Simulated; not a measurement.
# RbLiAlH4: one candidate of a structure search, part 2 of 2

The task: take a trial cell of RbLiAlH4 to zero force and stress.

DFT PBE, scalar-relativistic, plane waves, PAW. The steps go on from the part before.

**4. Relaxation on the finer mesh**

The end of the coarse run is made exact in the group found at a tolerance of 0.06 Å and reduced to its primitive cell.

Contents of input.yaml:

```yaml
crystal:
  lattice:
    - [0.0, 3.9898459786, 3.9898459786]
    - [3.9898459786, 0.0, 3.9898459786]
    - [3.9898459786, 3.9898459786, 0.0]
  atoms:
    - { symbol: Rb, position: [0.0, 0.0, 0.0] }
    - { symbol: Li, position: [0.75, 0.75, 0.75] }
    - { symbol: Al, position: [0.5, 0.5, 0.5] }
    - { symbol: H, position: [0.1422573664, 0.6192475445, 0.6192475445] }
    - { symbol: H, position: [0.6192475445, 0.1422573664, 0.6192475445] }
    - { symbol: H, position: [0.6192475445, 0.6192475445, 0.1422573664] }
    - { symbol: H, position: [0.6192475445, 0.6192475445, 0.6192475445] }
basis:
  ecutwfc: 420
kpoints:
  mp_grid: { grid: [8, 8, 8] }
hamiltonian:
  xc: pbe
scf:
  occupations: { method: gaussian, width: 0.1 }
output:
  forces: true
  stress: true
  eigenvalues: true
  write_density: true
  write_potential: true
  elf: true
  volumetric_format: npy
relax:
  adjacent_minimum: "off"
  f_tol: 0.01
  max_steps: 80
  cell: { stress_tol: 0.05 }
```

Started as:

```sh
$ dft run input.yaml --threads 1 --pin off --max-ram 2048MiB --backend cpu --events-out ev --progress --plain --runs-dir out
```

Output:

```text
Warning: RAYON_NUM_THREADS=1 ignored (pool sized by the plan → 1); use --threads N
Engine: dft, x86_64-unknown-linux-gnu
Pseudopotentials: kind: paw
Pseudopotential: Rb, paw, valence charge 9, recommended cutoff 420 eV (normal), Rb.paw
Pseudopotential: Li, paw, valence charge 3, recommended cutoff 420 eV (normal), Li.paw
Pseudopotential: Al, paw, valence charge 3, recommended cutoff 420 eV (normal), Al.paw
Pseudopotential: H, paw, valence charge 1, recommended cutoff 420 eV (normal), H.paw
Functional definition: PBE
  parameter kappa = 0.804
  parameter beta = 0.06672455060314922
  exchange = pbe_x(kappa = kappa, mu = beta*pi^2/3)
  correlation = pbe_c(beta = beta)
Crystal: 7 atoms, lattice volume = 127.028 Å³
Basis set: ecut = 420 eV, 2445 PW (Γ), exchange–correlation on 80×80×80 points (8 copies of the dense FFT grid, shifted against one another)
Bands: 17, of which v1, the nominal top of the filled ones, is band 10 counted from 1 (9 counted from 0)
Symmetry: 24 space group operations
Space group: F-43m (ITA 216), of the structure as read, at distance tolerance 5.0e-5 Å
k-points: 29 of 512 (time reversal used)
Non-local potential: Rb, projectors of the file, l = 0: 3, l = 1: 2, l = 2: 2
Non-local potential: Li, projectors of the file, l = 0: 3, l = 1: 2, l = 2: 1
Non-local potential: Al, projectors of the file, l = 0: 2, l = 1: 2, l = 2: 1
Non-local potential: H, projectors of the file, l = 0: 2, l = 1: 1
PAW form: soft (Blöchl's): semilocal exchange-correlation on the pseudo side does not see the compensation charge
PAW one-centre angular grid: Rb, 110 points (default); XC on 64 Gauss nodes
PAW one-centre angular grid: Li, 110 points (default); XC on 64 Gauss nodes
PAW one-centre angular grid: Al, 110 points (default); XC on 64 Gauss nodes
PAW one-centre angular grid: H, 110 points (default); XC on 64 Gauss nodes
Initial density: superposition of atomic densities (neutral atoms: chi_scale 0, normalization atom), corrected by the library's trained network
Initial wavefunctions: pseudopotential atomic-orbital guess
Functional: x = pbe(κ = 0.804, μ = 0.2195149727645171), c = pbe(β = 0.06672455060314922)
SCF iter   1: F=—  HF=-4073.234129 eV  |F-HF|=—  |Δ(HF+E_count)|=         —  Δρ=3.92e-3  dr2=7.83e-2  ethr=1.77e-3  ⟨swp⟩=6.4  Hψ=3056  notcnv=0
preconditioner: auto → Kerker (q_TF=auto, 1.988 Å⁻¹)  [metal: Δε(μ)=0.029 eV  Ē_g=8.385 eV  σ=0.100 eV  W_gap=0.16  n_scr=14 (ndim 8)  ℏωp=9.9 eV  f_vac=0.000  D(μ)=5.17/eV (n_scr^D=50)]
SCF iter   2: F=—  HF=-4073.233359 eV  |F-HF|=—  |Δ(HF+E_count)|=   7.70e-4  Δρ=2.95e-3  dr2=4.81e-2  ethr=4.12e-4  ⟨swp⟩=1.0  Hψ=725  notcnv=0
SCF iter   3: F=—  HF=-4073.233165 eV  |F-HF|=—  |Δ(HF+E_count)|=   1.95e-4  Δρ=1.45e-3  dr2=1.21e-2  ethr=2.53e-4  ⟨swp⟩=1.0  Hψ=447  notcnv=0
SCF iter   4: F=—  HF=-4073.233137 eV  |F-HF|=—  |Δ(HF+E_count)|=   2.81e-5  Δρ=2.81e-4  dr2=2.28e-4  ethr=6.35e-5  ⟨swp⟩=2.3  Hψ=560  notcnv=0
SCF iter   5: F=—  HF=-4073.233176 eV  |F-HF|=—  |Δ(HF+E_count)|=   3.96e-5  Δρ=9.14e-5  dr2=2.30e-5  ethr=1.20e-6  ⟨swp⟩=2.0  Hψ=569  notcnv=0
SCF iter   6: F=—  HF=-4073.233223 eV  |F-HF|=—  |Δ(HF+E_count)|=   4.70e-5  Δρ=2.20e-5  dr2=1.09e-6  ethr=1.21e-7  ⟨swp⟩=2.2  Hψ=626  notcnv=0  defer=11
SCF iter   7: F=-4073.233224 eV  HF=-4073.233224 eV  |F-HF|=2.87e-8  |Δ(HF+E_count)|=   5.47e-7  Δρ=4.63e-6  dr2=6.07e-8  ethr=5.26e-10  ⟨swp⟩=12.3  Hψ=3682  notcnv=0
SCF 1 converged in 7 iterations: F = -4073.233224 eV  dr2 = 6.07e-8
relax step   1: F+E_penalty+E_count = -4073.23322387 eV  Δ(F+E_penalty+E_count) = +0.000e0 eV  max|allowed force component| = 4.906e-3 eV/Å  Δτ_max = 0.0000 Å  P = +0.021 GPa  Ω = 127.028 Å³  (7 SCF iters, dr2 threshold 1.00e-7 eV, accepted)
Initial density: handed on by an earlier stage of this run
Initial wavefunctions: pseudopotential atomic-orbital guess (no wavefunctions were taken with the density)
iter 1 solved again at ethr=2.32e-7 eV; its pass at ethr=3.10e-3 eV (dr2=4.41e-5 eV) is discarded
SCF iter   1: F=—  HF=-4073.233184 eV  |F-HF|=—  |Δ(HF+E_count)|=         —  Δρ=5.52e-6  dr2=7.94e-8  ethr=2.32e-7  ⟨swp⟩=3.1  Hψ=4410  notcnv=0
preconditioner: auto → Kerker (q_TF=auto, 1.988 Å⁻¹)  [metal: Δε(μ)=0.032 eV  Ē_g=8.421 eV  σ=0.100 eV  W_gap=0.18  n_scr=14 (ndim 8)  ℏωp=9.9 eV  f_vac=0.000  D(μ)=5.22/eV (n_scr^D=50)]
SCF iter   2: F=—  HF=-4073.233224 eV  |F-HF|=—  |Δ(HF+E_count)|=   3.99e-5  Δρ=3.54e-6  dr2=3.63e-8  ethr=4.18e-10  ⟨swp⟩=3.1  Hψ=883  notcnv=0
SCF iter   3: F=—  HF=-4073.233224 eV  |F-HF|=—  |Δ(HF+E_count)|=   1.44e-8  Δρ=1.92e-6  dr2=1.41e-8  ethr=1.91e-10  ⟨swp⟩=1.7  Hψ=515  notcnv=0
SCF iter   4: F=—  HF=-4073.233224 eV  |F-HF|=—  |Δ(HF+E_count)|=   4.05e-9  Δρ=9.17e-7  dr2=1.16e-9  ethr=7.42e-11  ⟨swp⟩=2.7  Hψ=717  notcnv=0
SCF iter   5: F=—  HF=-4073.233224 eV  |F-HF|=—  |Δ(HF+E_count)|=  3.98e-10  Δρ=2.34e-7  dr2=1.44e-10  ethr=6.11e-12  ⟨swp⟩=2.6  Hψ=640  notcnv=0
SCF iter   6: F=-4073.233224 eV  HF=-4073.233224 eV  |F-HF|=4.55e-12  |Δ(HF+E_count)|=  2.64e-11  Δρ=6.74e-8  dr2=1.73e-11  ethr=1.00e-12  ⟨swp⟩=6.5  Hψ=1996  notcnv=0
SCF 2 converged in 6 iterations: F = -4073.233224 eV  dr2 = 1.73e-11
relax step   2: F+E_penalty+E_count = -4073.23322388 eV  Δ(F+E_penalty+E_count) = -8.724e-9 eV  max|allowed force component| = 4.892e-3 eV/Å  Δτ_max = 0.0000 Å  P = +0.021 GPa  Ω = 127.028 Å³  stress off target by 2.14e-2 GPa  SCF on the basis re-selected at this cell (its energy is not comparable with the rows above)  (6 SCF iters)
basis re-selected at this cell: Δ(F+E_penalty+E_count) = -8.724e-9 eV, ΔP = -0.000 GPa vs the last step (what re-selecting the basis moved, of the pressure what is left beyond the Pulay correction that the steps carried, after the strain that the cell walked since its last selection, with what the two solves' SCF thresholds leave and, on support functions, any second-order correction that the steps lacked; it is no measure of the basis error at this ecutwfc). This SCF's stress stands 2.14e-2 GPa from its target on what of the cell is left free (relax.cell.stress_tol is 5.00e-2 GPa) and its largest allowed force component is 4.89e-3 eV/Å (relax.f_tol is 1.00e-2 eV/Å): within both
SCF converged after 6 iterations
Free energy (F): -4073.233224 eV
Harris-Foulkes:  -4073.233224 eV  (|F-HF|=4.55e-12)
Internal energy: -4073.207136 eV  (E = F + TS)
E sigma→0 (E₀):  -4073.220180 eV
Entropy (-TS):   -0.026088 eV (-3.727 meV/atom)
Fermi energy:    3.704197 eV
--- Per-component energies (eV) ---
  E_band       = -217.764960
  E_kinetic    = 291.009575
  E_local      = -860.789558  (includes V_loc(G=0)·N_el)
  E_nonlocal   = 156.097395
  E_hartree    = 238.240514
  E_xc         = -215.940264
  E_vxc        = -224.593924  (∫ρ·V_xc dr)
  E_paw        = -3108.535996  (= ΣΔE_a)
  E_vpaw       = -55.964475  (= ΣTr[D̂ρ^β])
  E_aug_tail   = -0.005031  (compensation charges beyond the density's cutoff)
  E_ewald      = -573.283771
  E_smearing   = -0.026088  (= −TS)
  E_closure    = 0.000000  (closes the sum)
  Σ components = -4073.233224   (vs F -4073.233224, Δ=0.00e0)
--- Forces (eV/Å), atoms counted from 1 ---
  atom   1  Rb    -0.00000000     0.00000000     0.00000000
  atom   2  Li     0.00000000     0.00000000     0.00000000
  atom   3  Al    -0.00000000     0.00000000    -0.00000000
  atom   4  H     -0.00489216     0.00489216     0.00489216
  atom   5  H      0.00489216    -0.00489216     0.00489216
  atom   6  H      0.00489216     0.00489216    -0.00489216
  atom   7  H     -0.00489216    -0.00489216    -0.00489216
  max |Σ_I F_I| component: 9.45e-17 eV/Å
--- Stress (GPa, compression-positive) ---
        0.021351       0.000000       0.000000
        0.000000       0.021351       0.000000
       -0.000000       0.000000       0.021351
  P = ⅓ Tr σ = 0.0214 GPa (0.214 kbar)
--- Band table (eV; the first three rows and the last of 29) ---
  k-point 0: bands = ["-44.5642", "-25.5204", "-9.6196", "-9.6196", "-9.6196", "-5.5755", "-1.8335", "-1.8335", "-1.8335", "3.9125", "4.2706", "4.2706", "4.2706", "5.8918", "5.9860", "5.9860", "9.2977"]
  k-point 1: bands = ["-44.5642", "-25.5203", "-9.6303", "-9.6204", "-9.6204", "-5.5147", "-1.9645", "-1.8513", "-1.8513", "3.8014", "4.3628", "4.3628", "4.4804", "6.1107", "6.1107", "6.2437", "8.7161"]
  k-point 2: bands = ["-44.5642", "-25.5200", "-9.6556", "-9.6223", "-9.6223", "-5.3545", "-2.2800", "-1.8929", "-1.8929", "3.6753", "4.6249", "4.6249", "4.9847", "6.4267", "6.4267", "6.9211", "8.0700"]
  k-point 28: bands = ["-44.5642", "-25.5192", "-9.6599", "-9.6510", "-9.6449", "-5.0474", "-2.6864", "-2.0849", "-1.9833", "3.8747", "4.7705", "5.3465", "5.6129", "6.4741", "7.3369", "7.6854", "8.2770"]
--- Relaxed structure (1 steps of the walk, 1 accepted, 1 SCFs on fresh bases) ---
  F+E_penalty+E_count = -4073.23322388 eV   max|allowed force component| = 4.892e-3 eV/Å   (the final SCF, on the basis selected at the relaxed cell)
  cell:  # Å, volume = 127.0277 Å³
    - [0.0, 3.9898459786, 3.9898459786]
    - [3.9898459786, 0.0, 3.9898459786]
    - [3.9898459786, 3.9898459786, 0.0]
  atoms:
    - { symbol: Rb, position: [-4.2624633980221216e-17, -4.2624633980221216e-17, -4.2624633980221216e-17] }
    - { symbol: Li, position: [0.7500000000000001, 0.7500000000000001, 0.7500000000000001] }
    - { symbol: Al, position: [0.5, 0.5, 0.5] }
    - { symbol: H, position: [0.14225736642499986, 0.6192475445250001, 0.6192475445250001] }
    - { symbol: H, position: [0.6192475445250001, 0.14225736642499986, 0.6192475445250001] }
    - { symbol: H, position: [0.6192475445250001, 0.6192475445250001, 0.14225736642499986] }
    - { symbol: H, position: [0.6192475445250001, 0.6192475445250001, 0.6192475445250001] }
```

Run time: 5.9 s. Hardware: 1 thread of AMD EPYC 9R45 (Zen 5), shared host; peak memory 0.49 GiB.

The steps of the relaxation:

| step | E - E(step 1) (eV/cell) | largest force component (eV/Å) | pressure (GPa) | volume (Å³) |
| --- | --- | --- | --- | --- |
| 1 | 0.0000 | 0.0049 | 0.02 | 127.03 |
| 2 | 0.0000 | 0.0049 | 0.02 | 127.03 |

Step 1 is the start. Step 2 repeats the geometry before it on a plane-wave basis chosen anew for that cell, so its energy need not be comparable with the rows above.

Lengths and angles in the start's conventional setting:

|  | before | after | change |
| --- | --- | --- | --- |
| a (Å) | 7.980 | 7.980 | 0.0 % |
| b (Å) | 7.980 | 7.980 | 0.0 % |
| c (Å) | 7.980 | 7.980 | 0.0 % |
| volume (Å³/atom) | 18.15 | 18.15 | 0.0 % |
| shortest distance (Å) | 1.648 | 1.648 | 0.0 % |
| space group (0.01 Å) | F-43m | F-43m | same |

Forces and stress were held to the start's 24 operations: a distortion of lower symmetry was not tested.

Axes a, b and c in the maps are those of this run's conventional cell (a, b, c = 7.980, 7.980, 7.980 Å).

Density in a lattice plane of the grid's cell (edges 7.98 and 7.98 Å, at 0.000 of the third edge), which holds Rb and Al.

Ten even steps from '0' (0.02 e/Å³) to '9' (2.06 e/Å³):
```
996200000000000000000269
642000000000000000000024
100000000000000000000000
000000000000000000000000
000000000000000000000000
000000000000000000000000
000000000000100000000000
000000000024642000000000
000000000269996200000000
000000000388488300000000
000000000269996200000000
000000000024642000000000
000000000000100000000000
000000000000000000000000
000000000000000000000000
000000000000000000000000
100000000000000000000000
642000000000000000000024
996200000000000000000269
488300000000000000000388
```
Columns run along the first of these edges and rows up along the second, over one cell in 24 and 20 even steps from the bottom left corner. Atoms in the plane (fractional): Rb at (0.00, 0.00), Rb at (0.50, 0.50), Al at (0.00, 0.50), Al at (0.50, 0.00).

ELF in the same plane.

Values, 12 rows by 12 columns:
```
0.84 0.85 0.15 0.08 0.64 0.71 0.10 0.70 0.64 0.08 0.15 0.85
0.38 0.15 0.02 0.12 0.65 0.64 0.26 0.64 0.65 0.12 0.02 0.15
0.04 0.09 0.12 0.07 0.12 0.08 0.03 0.09 0.12 0.07 0.12 0.08
0.26 0.64 0.65 0.12 0.02 0.15 0.38 0.15 0.02 0.12 0.65 0.64
0.08 0.70 0.64 0.09 0.15 0.85 0.84 0.85 0.15 0.09 0.64 0.70
0.20 0.08 0.26 0.04 0.38 0.84 0.01 0.84 0.38 0.03 0.26 0.10
0.10 0.70 0.64 0.08 0.15 0.85 0.84 0.85 0.15 0.08 0.64 0.71
0.26 0.64 0.65 0.12 0.02 0.15 0.38 0.15 0.02 0.12 0.65 0.64
0.03 0.09 0.12 0.07 0.12 0.08 0.04 0.09 0.12 0.07 0.12 0.08
0.38 0.15 0.02 0.12 0.65 0.64 0.26 0.64 0.65 0.12 0.02 0.15
0.84 0.85 0.15 0.09 0.64 0.70 0.08 0.70 0.64 0.09 0.15 0.85
0.01 0.84 0.38 0.03 0.26 0.10 0.20 0.08 0.26 0.04 0.38 0.84
```
Columns run along the first of these edges and rows up along the second, over one cell in 12 and 12 even steps from the bottom left corner. Atoms in the plane (fractional): Rb at (0.00, 0.00), Rb at (0.50, 0.50), Al at (0.00, 0.50), Al at (0.50, 0.00).

Both are smooth fields of the valence electrons: close to the nuclei they are not physical.

The highest ELF values outside the cores: 1.00 at H.

**5. What came out**

This closing draws on all 2 parts. Changes of volume or cell count from the first structure of part 1.

```
                                                              quantity                                                                      value
                                symmetry at the end (tolerance 0.05 Å)                                                space group F-43m (No. 216)
                                                     conventional cell  a = 7.980 Å, b = 7.980 Å, c = 7.980 Å, α = 90.00°, β = 90.00°, γ = 90.00°
                                                                volume                                                              18.15 Å³/atom
energy over the elements (uncorrected; H, N, O, F and Cl as molecules)                                                              -0.03 eV/atom
                                                       gap on the mesh                                                               none (metal)
```

What this shows: The space group F-43m (No. 216) is kept, and the volume per atom grows by 76.5 % from the first guess. The formation energy of this structure is too near zero to say whether it is bound against the elements. No finished test with a distortion of lower symmetry is shown, so the end may be a saddle point. Where forces pass 15 eV/Å atoms stand far too close, the PAW spheres overlap strongly and those numbers are rough.
